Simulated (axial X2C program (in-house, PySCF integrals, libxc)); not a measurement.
# VP: bond curves with and without spin–orbit coupling, part 2 of 2

Computed with an in-house X2C program for linear molecules on PySCF integrals; all-electron X2C, V dyall-cv3z, P dyall-v3z. Earlier steps stand in the parts before.

### 9 PBE0, 2c

State followed: Ω = 1 (excess of +ω over −ω: ω = -1/2, ω = 3/2). The scan is laid around 2.161 Å, a first estimate of the minimum, and this SCF restarts from the orbitals of the search.

Output at 2.161 Å:

```text
two-component X2C + atomic mean field  PBE0
basis functions 162  fitting functions 932  grid points 5081
iter        total energy     max residual
   1      -1290.062568234     1.54e+00
   2      -1290.797019123     2.41e-02
   3      -1290.793479189     4.10e-02
   4      -1290.798685602     1.32e-02
   5      -1290.801001335     2.57e-03
   6      -1290.801077977     4.59e-04
   7      -1290.801080552     2.20e-04
   8      -1290.801081802     6.72e-05
   9      -1290.801082177     3.49e-05
  10      -1290.801082206     1.04e-05
  11      -1290.801082217     4.39e-06
  12      -1290.801082218     1.75e-06
converged
one-electron -1944.68549281  Coulomb 638.34347809  exact exchange -16.81050081  xc functional -51.85822039  nuclear repulsion 84.48224793  atomic mean-field constant -0.27259422
```

Along the bond, energies from the lowest point:

| R (Å) | E (eV) | μ (D) | HOMO (eV) | LUMO (eV) | iterations |
| --- | --- | --- | --- | --- | --- |
| 1.880 | 0.6188 | -3.82 | -5.47 | -2.62 | 18 |
| 1.966 | 0.2475 | -4.05 | -5.54 | -2.63 | 16 |
| 2.031 | 0.0945 | -4.19 | -5.57 | -2.61 | 14 |
| 2.096 | 0.0184 | -4.29 | -5.58 | -2.57 | 13 |
| 2.161 | 0.0000 | -4.36 | -5.59 | -2.51 | 12 |
| 2.237 | 0.0316 | -4.41 | -5.58 | -2.44 | 14 |
| 2.312 | 0.1037 | -4.44 | -5.55 | -2.39 | 14 |
| 2.409 | 0.2352 | -4.43 | -5.50 | -2.37 | 14 |
| 2.528 | 0.4305 | -4.42 | -5.43 | -2.32 | 14 |
| 2.701 | 0.7425 | -4.41 | -5.34 | -2.25 | 15 |

Dipoles are positive if P is the positive end.

Outer spinors at the reference distance:

```tsv
ω	occupied	ε (eV)	atomic character	λ mixture
1/2	yes	-15.23	67% P s, 12% V p, 10% V d	100% σ
-1/2	yes	-13.54	63% P s, 12% V d, 12% V p	100% σ
3/2	yes	-6.78	100% V d	100% δ
-1/2	yes	-6.62	53% V d, 37% P p, 6% P s	100% σ
1/2	yes	-6.58	83% V d, 14% P p	100% π
1/2	yes	-6.42	75% P p, 10% V s, 9% V d	100% σ
-3/2	yes	-6.38	81% V d, 16% P p	100% π
-1/2	yes	-6.37	72% P p, 16% V d, 7% V p	100% π
3/2	yes	-6.33	72% P p, 16% V d, 7% V p	100% π
-1/2	yes	-5.59	55% V s, 21% V d, 18% P p	100% σ
-5/2	no	-2.51	100% V d	100% δ
1/2	no	-2.42	44% P p, 40% V p, 14% V d	100% π
-3/2	no	-2.34	42% P p, 40% V p, 15% V d	100% π
-1/2	no	-1.98	42% V p, 26% P p, 16% V s	100% σ
```

PBE0 fields in the half plane through the axis: z from -2.4 to 4.5 Å across, distance from the axis 0.15 to 2.25 Å upwards; V lies at z = 0 and P at z = 2.161 Å; the ELF is damped to zero where the density is low.

log10 density (e/bohr³). Ten even steps from '0' (-4.32 ) to '9' (1.40 ):
```
001112222222222222111000
011122222333333332221100
111223333333333333322210
112233344444444444433211
122334444444455554443221
122334566655555555543321
122345677765556665544322
122345789875567986554322
```

ELF. Ten even steps from ' ' (0.00 ) to '@' (0.94 ):
```
      ..::--------::::::::::::::......          
    ..--========----------========----::..      
  ..::--====----------==++************++--..    
  ..::------::::....--++########%%%%%%##**==..  
  ..::::::::::::::..::++##%%%%%%@@@@@@%%##**--..
............--++++==::--%%%%##++**@@@@@@%%##++::
  ........::**%%%%%%++--####  ::  ==@@@@@@%%**::
  ....    --%%==%%==##--##--++##@@  @@@@@@%%**--
```

Re = 2.153 Å, ωe = 384 cm⁻¹, ωexe = 1.88 cm⁻¹, Be = 0.1887 cm⁻¹, De = 2.47 eV, μ = -4.36 D.

### 10 HF, 2c

Output at 2.161 Å:

```text
two-component X2C + atomic mean field  HF
basis functions 162  fitting functions 932  grid points 5081
iter        total energy     max residual
   1      -1289.374364245     1.67e-01
   2      -1289.409012714     1.41e-02
   3      -1289.417307460     8.80e-03
   4      -1289.419974816     8.62e-03
   5      -1289.422990971     5.05e-03
   6      -1289.424301320     3.86e-03
   7      -1289.425323771     3.48e-03
   8      -1289.426763235     3.42e-03
   9      -1289.429311156     3.73e-03
  10      -1289.431030573     3.73e-03
  11      -1289.434572803     2.62e-03
  12      -1289.432257480     3.94e-03
  13      -1289.435157273     1.83e-03
  14      -1289.435147356     1.57e-03
  15      -1289.435205336     8.52e-04
  16      -1289.435256526     4.01e-04
  17      -1289.435258720     1.44e-04
  18      -1289.435259104     1.26e-04
  19      -1289.435259563     2.11e-05
  20      -1289.435259595     1.86e-05
  21      -1289.435259604     1.57e-05
  22      -1289.435259615     1.12e-05
  23      -1289.435259625     3.24e-06
  24      -1289.435259627     1.23e-06
converged
one-electron -1943.35744522  Coulomb 637.15601830  exact exchange -67.44348641  xc functional 0.00000000  nuclear repulsion 84.48224793  atomic mean-field constant -0.27259422
```

No constants are quoted: the solution changes its character somewhere along the scan, so the fit is set aside.

### 11 M06, 2c

Output at 2.161 Å:

```text
two-component X2C + atomic mean field  M06
basis functions 162  fitting functions 932  grid points 5081
iter        total energy     max residual
   1      -1291.078042652     6.50e-02
   2      -1291.084002153     3.80e-03
   3      -1291.086102089     4.64e-03
   4      -1291.086219886     7.46e-03
   5      -1291.087109023     1.29e-03
   6      -1291.087304718     1.99e-03
   7      -1291.087354526     1.19e-03
   8      -1291.087403778     4.50e-04
   9      -1291.087411526     1.70e-04
  10      -1291.087413002     1.25e-04
  11      -1291.087413640     5.74e-05
  12      -1291.087413767     3.76e-05
  13      -1291.087413825     2.09e-05
  14      -1291.087413856     9.85e-06
  15      -1291.087413868     2.74e-06
  16      -1291.087413869     7.07e-07
converged
one-electron -1944.37942003  Coulomb 638.00394462  exact exchange -18.13723328  xc functional -50.78435889  nuclear repulsion 84.48224793  atomic mean-field constant -0.27259422
```

Re = 2.107 Å, ωe = 439 cm⁻¹, ωexe = 1.83 cm⁻¹, Be = 0.1971 cm⁻¹, De = 3.12 eV, μ = -3.53 D.

### 12 Correlated methods, 2c

Correlated methods: 10 electrons correlated (frozen shells, counted by type: V 3 s, 2 p; P 2 s, 1 p), 250 virtual spinors in MP2, 90 natural virtuals in coupled cluster.

Output of the correlated part at 2.161 Å:

```text
correlated 10  virtual 250  natural virtual 90  E(MP2) -0.178734852  MP2 remainder -0.007315263
iter   CCSD correlation   residual
   1     -0.191557943   1.35e-01
   2     -0.201450053   8.32e-02
   3     -0.207462449   6.20e-02
   4     -0.214072690   4.89e-02
   5     -0.218507172   2.90e-02
   6     -0.219788336   1.37e-02
   7     -0.220581363   6.67e-03
   8     -0.220535295   3.31e-03
   9     -0.220616932   1.95e-03
  10     -0.220603206   1.12e-03
  11     -0.220600311   6.09e-04
  12     -0.220614494   3.26e-04
  13     -0.220621537   1.87e-04
  14     -0.220628598   1.03e-04
  15     -0.220629563   5.19e-05
  16     -0.220629025   2.53e-05
  17     -0.220628708   1.32e-05
  18     -0.220628344   7.29e-06
  19     -0.220628262   4.14e-06
  20     -0.220628286   2.17e-06
  21     -0.220628299   1.18e-06
(T) -0.015191703  T1 0.1510  D1 0.3479  max T2 0.076
```

MP2: No constants are quoted: the reference changes its character somewhere along the scan, so the fit is set aside.

CCSD: No constants are quoted: the reference changes its character somewhere along the scan, so the fit is set aside.

CCSD(T): No constants are quoted: the reference changes its character somewhere along the scan, so the fit is set aside.

### 13 A higher determinant, 2c

State: Ω = 3 (excess of +ω over −ω: ω = 1/2, ω = 5/2).

Output at the reference distance:

```text
two-component X2C + atomic mean field  PBE0
basis functions 162  fitting functions 932  grid points 5081
iter        total energy     max residual
   1      -1290.061149895     1.54e+00
   2      -1290.795600047     2.41e-02
   3      -1290.792045683     4.10e-02
   4      -1290.797260303     1.32e-02
   5      -1290.799583029     2.57e-03
   6      -1290.799659319     4.60e-04
   7      -1290.799661892     2.20e-04
   8      -1290.799663144     6.73e-05
   9      -1290.799663519     3.50e-05
  10      -1290.799663549     1.07e-05
  11      -1290.799663560     4.41e-06
  12      -1290.799663561     1.73e-06
converged
one-electron -1944.67540126  Coulomb 638.33436344  exact exchange -16.81043469  xc functional -51.85784476  nuclear repulsion 84.48224793  atomic mean-field constant -0.27259422
```

| R (Å) | E above the lowest PBE0 point (eV) |
| --- | --- |
| 1.880 | 0.657 |
| 1.966 | 0.286 |
| 2.031 | 0.133 |
| 2.096 | 0.057 |
| 2.161 | 0.039 |
| 2.237 | 0.070 |
| 2.312 | 0.142 |
| 2.409 | 0.273 |
| 2.528 | 0.468 |

Re = 2.154 Å, ωe = 384 cm⁻¹, ωexe = 1.87 cm⁻¹, Be = 0.1887 cm⁻¹, μ = -4.35 D. Te = 0.04 eV.

### 14 The 2c curves together

Energy (eV) of the followed determinant, 2c, from each level's lowest point:

| R (Å) | PBE0 | HF (jumps) | MP2 (its reference jumps) | CCSD (its reference jumps) | CCSD(T) (its reference jumps) | M06 |
| --- | --- | --- | --- | --- | --- | --- |
| 1.880 | 0.619 | 2.639 | 0.531 | n/a | n/a | 0.523 |
| 1.966 | 0.248 | 1.892 | 0.400 | 0.206 | 0.128 | 0.171 |
| 2.031 | 0.094 | 1.410 | 0.398 | 0.082 | 0.026 | 0.044 |
| 2.096 | 0.018 | 1.003 | 0.298 | 0.021 | 0.000 | 0.000 |
| 2.161 | 0.000 | 0.680 | 0.186 | 0.000 | 0.020 | 0.017 |
| 2.237 | 0.032 | 0.398 | 0.083 | 0.007 | 0.074 | 0.093 |
| 2.312 | 0.104 | 0.203 | 0.020 | 0.039 | 0.147 | 0.210 |
| 2.409 | 0.235 | 0.057 | 0.000 | 0.109 | 0.256 | 0.399 |
| 2.528 | 0.430 | 0.000 | 0.051 | n/a | n/a | 0.662 |
| 2.701 | 0.742 | 0.077 | 0.232 | n/a | n/a | 1.063 |

Time for the job: 2.1 min (1 thread of Arm Neoverse V2, shared host).

### 15 Results

This closing draws on all 2 parts.

Lowest determinant that the search found at its distance, spin-free: M_S = 1, Λ = 2 (beyond closed shells: σα, δ+α).

Lowest determinant that the search found at its distance, 2c: Ω = 1 (excess of +ω over −ω: ω = -1/2, ω = 3/2).

```json
{"Hamiltonian": "spin-free", "level": "PBE0", "Re (Å)": "2.153", "ωe (cm⁻¹)": "384", "De (eV)": "2.46", "μ (D)": "-4.36"}
{"Hamiltonian": "spin-free", "level": "M06", "Re (Å)": "2.107", "ωe (cm⁻¹)": "439", "De (eV)": "3.07", "μ (D)": "-3.53"}
{"Hamiltonian": "2c", "level": "PBE0", "Re (Å)": "2.153", "ωe (cm⁻¹)": "384", "De (eV)": "2.47", "μ (D)": "-4.36"}
{"Hamiltonian": "2c", "level": "M06", "Re (Å)": "2.107", "ωe (cm⁻¹)": "439", "De (eV)": "3.12", "μ (D)": "-3.53"}
```

Dipoles are positive if P is the positive end. No constants: spin-free HF (the solution changes its character somewhere along the scan, so the fit is set aside); spin-free MP2 (the reference changes its character somewhere along the scan, so the fit is set aside); spin-free CCSD (the reference changes its character somewhere along the scan, so the fit is set aside); spin-free CCSD(T) (the reference changes its character somewhere along the scan, so the fit is set aside); 2c HF (the solution changes its character somewhere along the scan, so the fit is set aside); 2c MP2 (the reference changes its character somewhere along the scan, so the fit is set aside); 2c CCSD (the reference changes its character somewhere along the scan, so the fit is set aside); 2c CCSD(T) (the reference changes its character somewhere along the scan, so the fit is set aside). Spin-free ⟨S²⟩ is off its pure value at PBE0 3.18, M06 2.76.

Time per point (s) on 1 thread of Arm Neoverse V2, shared host (2c runs); the times are rough: PBE0 0.5, M06 0.92.

What this shows: At PBE0, going from spin-free to two-component changes Re by 0 mÅ, ωe by -0.1 %, which is small (part of it comes from the scalar share of the two-electron terms). De moves by +0.01 eV; both De rest on single-determinant atoms, which can miss part of an open shell's spin–orbit lowering.

De refers to V + P, each in the lowest determinant found, which need not be this curve's own limit. The state is a single determinant with fixed occupations, the lowest that a limited PBE0 search found. Dissociation energies refer to the lowest single-determinant-based atoms at the same level and basis. Density functionals use the spin component along the axis (collinear). The meta-GGAs lack a current-density term, which matters for open shells with orbital currents, atoms included. With several unpaired electrons one determinant need not be a pure state. The spin-free determinant is spin-contaminated at some levels.
